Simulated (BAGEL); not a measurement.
**C2BrFO (SMILES O=C=C(F)Br): HF/6-31G(d) (density fitting with qzvpp-jkfit, spherical functions)**

What is the energy change on altering one bond length of C2BrFO at HF/6-31G* (density fitting with qzvpp-jkfit, spherical functions)? 

The results are computed with BAGEL 1.2.2.

7 further runs of the same task are left out: 4 that didn't finish, 3 set aside as unsound or not needed. Runs told in other sessions of the task aren't counted.

## Step 1: The system as given

C2BrFO has 5 atoms, charge 0, and is taken as a singlet. SMILES: `O=C=C(F)Br`. The coordinates come from a GFN2-xTB relaxation.

Bond lengths: O1–C2 1.160 Å, C2–C3 1.303 Å, C3–F4 1.340 Å, C3–Br5 1.904 Å. Angles: O1–C2–C3 174.2°, C2–C3–F4 126.0°, C2–C3–Br5 117.7°, F4–C3–Br5 116.2°.

## Step 2: The energy at HF/6-31G(d) (density fitting with qzvpp-jkfit, spherical functions)

The input, calc.json:

```json
{ "bagel" : [

{
  "title" : "molecule",
  "basis" : "6-31gs.json",
  "df_basis" : "qzvpp-jkfit",
  "angstrom" : "true",
  "geometry" : [
    { "atom" : "O", "xyz" : [   -0.940480,   -1.084800,    1.449040 ] },
    { "atom" : "C", "xyz" : [   -0.321170,   -0.566490,    0.617000 ] },
    { "atom" : "C", "xyz" : [    0.305560,    0.124240,   -0.292940 ] },
    { "atom" : "F", "xyz" : [    1.433880,   -0.238420,   -0.917700 ] },
    { "atom" : "Br", "xyz" : [   -0.477800,    1.765470,   -0.855400 ] }
  ]
},
{ "title" : "hf" },
{ "title" : "print", "file" : "orbitals.molden", "orbitals" : "true" }

]}
```

The basis set 6-31G* is read from a file made from the Basis Set Exchange's data (not shown).

Launch:

```console
$ BAGEL_NUM_THREADS=1 BAGEL calc.json > calc.out
```

The program printed:

```text
* using 1 threads per process

  ===============================================================
  ===============================================================

  *** Geometry ***

  { "atom" : "O", "xyz" : [     -1.777250,     -2.049975,      2.738289 ] },
  { "atom" : "C", "xyz" : [     -0.606923,     -1.070511,      1.165961 ] },
  { "atom" : "C", "xyz" : [      0.577425,      0.234780,     -0.553576 ] },
  { "atom" : "F", "xyz" : [      2.709640,     -0.450549,     -1.734202 ] },
  { "atom" : "Br", "xyz" : [     -0.902911,      3.336255,     -1.616472 ] },

  Number of auxiliary basis functions:      570

  Since a DF basis is specified, we compute 2- and 3-index integrals:
    o Being stored without compression. Storage requirement is 0.035 GB

  Number of basis functions:       88
  Number of electrons      :       64

    * METHOD: MOLECULE                             0.38

  *** RHF ***

  === Nuclear Repulsion ===
   290.2258306201

      * DIIS with orbital gradients will be used.

  === RHF iteration (6-31gs.json) ===
      0      -2821.84082145          0.01959731           0.13
      1      -2821.90109010          0.01813358           0.13
      2      -2822.04226052          0.00166307           0.13
      3      -2822.04444836          0.00084712           0.13
      4      -2822.04495116          0.00019926           0.14
      5      -2822.04502138          0.00008712           0.14
      6      -2822.04503444          0.00003390           0.14
      7      -2822.04503626          0.00001215           0.14
      8      -2822.04503645          0.00000431           0.13
      9      -2822.04503649          0.00000240           0.13
     10      -2822.04503649          0.00000078           0.13
     11      -2822.04503650          0.00000038           0.12
     12      -2822.04503650          0.00000023           0.13
     13      -2822.04503650          0.00000016           0.13
     14      -2822.04503650          0.00000009           0.13
     15      -2822.04503650          0.00000003           0.13
     16      -2822.04503650          0.00000001           0.13
     17      -2822.04503650          0.00000001           0.13
    * SCF iteration converged.

    * Permanent dipole moment:
           (    0.040036,    -0.104382,     0.059114) a.u.

    * METHOD: HF                                   2.69

    * METHOD: PRINT                                0.02

  ===============================================================
```

It took 3.3 s on 1 thread of Arm Neoverse V1, shared host; peak memory 0.15 GiB.

## Step 3: The distorted shape, same level

The input, input.json:

```json
{ "bagel": [

{
  "title": "molecule",
  "basis": "6-31gs.json",
  "df_basis": "qzvpp-jkfit",
  "angstrom": "true",
  "geometry": [
    { "atom": "O", "xyz": [   -1.126288,   -1.240305,    1.698672 ] },
    { "atom": "C", "xyz": [   -0.321170,   -0.566490,    0.617000 ] },
    { "atom": "C", "xyz": [    0.305560,    0.124240,   -0.292940 ] },
    { "atom": "F", "xyz": [    1.433880,   -0.238420,   -0.917700 ] },
    { "atom": "Br", "xyz": [   -0.477800,    1.765470,   -0.855400 ] }
  ]
},
{
  "title": "hf"
},
{
  "title": "print",
  "file": "orbitals.molden",
  "orbitals": "true"
}

]}
```

The basis set 6-31G* is read from a file made from the Basis Set Exchange's data (not shown).

Launch:

```console
$ BAGEL_NUM_THREADS=1 BAGEL input.json > input.out
```

The program printed:

```text
* using 1 threads per process

  ===============================================================
  ===============================================================

  *** Geometry ***

  { "atom" : "O", "xyz" : [     -2.128376,     -2.343837,      3.210025 ] },
  { "atom" : "C", "xyz" : [     -0.606923,     -1.070511,      1.165961 ] },
  { "atom" : "C", "xyz" : [      0.577425,      0.234780,     -0.553576 ] },
  { "atom" : "F", "xyz" : [      2.709640,     -0.450549,     -1.734202 ] },
  { "atom" : "Br", "xyz" : [     -0.902911,      3.336255,     -1.616472 ] },

  Number of auxiliary basis functions:      570

  Since a DF basis is specified, we compute 2- and 3-index integrals:
    o Being stored without compression. Storage requirement is 0.035 GB

  Number of basis functions:       88
  Number of electrons      :       64

    * METHOD: MOLECULE                             0.38

  *** RHF ***

  === Nuclear Repulsion ===
   279.8724938987

      * DIIS with orbital gradients will be used.

  === RHF iteration (6-31gs.json) ===
      0      -2821.59158143          0.02403292           0.14
      1      -2821.29639017          0.03575124           0.13
      2      -2821.90225410          0.00335056           0.13
      3      -2821.90916315          0.00156064           0.13
      4      -2821.91107959          0.00042833           0.13
      5      -2821.91134293          0.00016447           0.13
      6      -2821.91139245          0.00008449           0.13
      7      -2821.91140618          0.00003960           0.12
      8      -2821.91140922          0.00002199           0.12
      9      -2821.91141029          0.00001444           0.12
     10      -2821.91141086          0.00000590           0.12
     11      -2821.91141094          0.00000286           0.12
     12      -2821.91141095          0.00000161           0.13
     13      -2821.91141095          0.00000069           0.13
     14      -2821.91141095          0.00000048           0.13
     15      -2821.91141095          0.00000032           0.13
     16      -2821.91141095          0.00000020           0.13
     17      -2821.91141095          0.00000013           0.13
     18      -2821.91141095          0.00000009           0.13
     19      -2821.91141095          0.00000005           0.13
     20      -2821.91141095          0.00000003           0.13
     21      -2821.91141095          0.00000002           0.13
     22      -2821.91141095          0.00000001           0.13
     23      -2821.91141095          0.00000001           0.13
    * SCF iteration converged.

    * Permanent dipole moment:
           (   -0.369531,    -0.755831,     0.799857) a.u.

    * METHOD: HF                                   3.41

    * METHOD: PRINT                                0.02

  ===============================================================
```

Run time: 4.2 s. Hardware: 1 thread of Arm Neoverse V1, shared host; peak memory 0.15 GiB.

## Step 4: What came out

Level: HF/6-31G* (density fitting with qzvpp-jkfit, spherical functions).

| quantity | value |
| --- | --- |
| first shape: total energy | -2822.04504 Eh |
| first shape: dipole moment | 0.32 D |
| first shape: HOMO energy | -9.90 eV |
| first shape: LUMO energy | 1.54 eV |
| first shape: HOMO–LUMO gap | 11.44 eV |
| distorted shape: total energy | -2821.91141 Eh |
| distorted shape: dipole moment | 2.95 D |
| distorted shape: HOMO energy | -11.08 eV |
| distorted shape: LUMO energy | -0.17 eV |
| distorted shape: HOMO–LUMO gap | 10.91 eV |
| energy change with the O1–C2 bond stretched from 1.160 to 1.507 Å | 3.636 eV |

What this shows: With the O1–C2 bond stretched from 1.160 to 1.507 Å the energy rises by 3.64 eV (84 kcal/mol). The first shape isn't relaxed at this level, so the change isn't measured from a minimum.
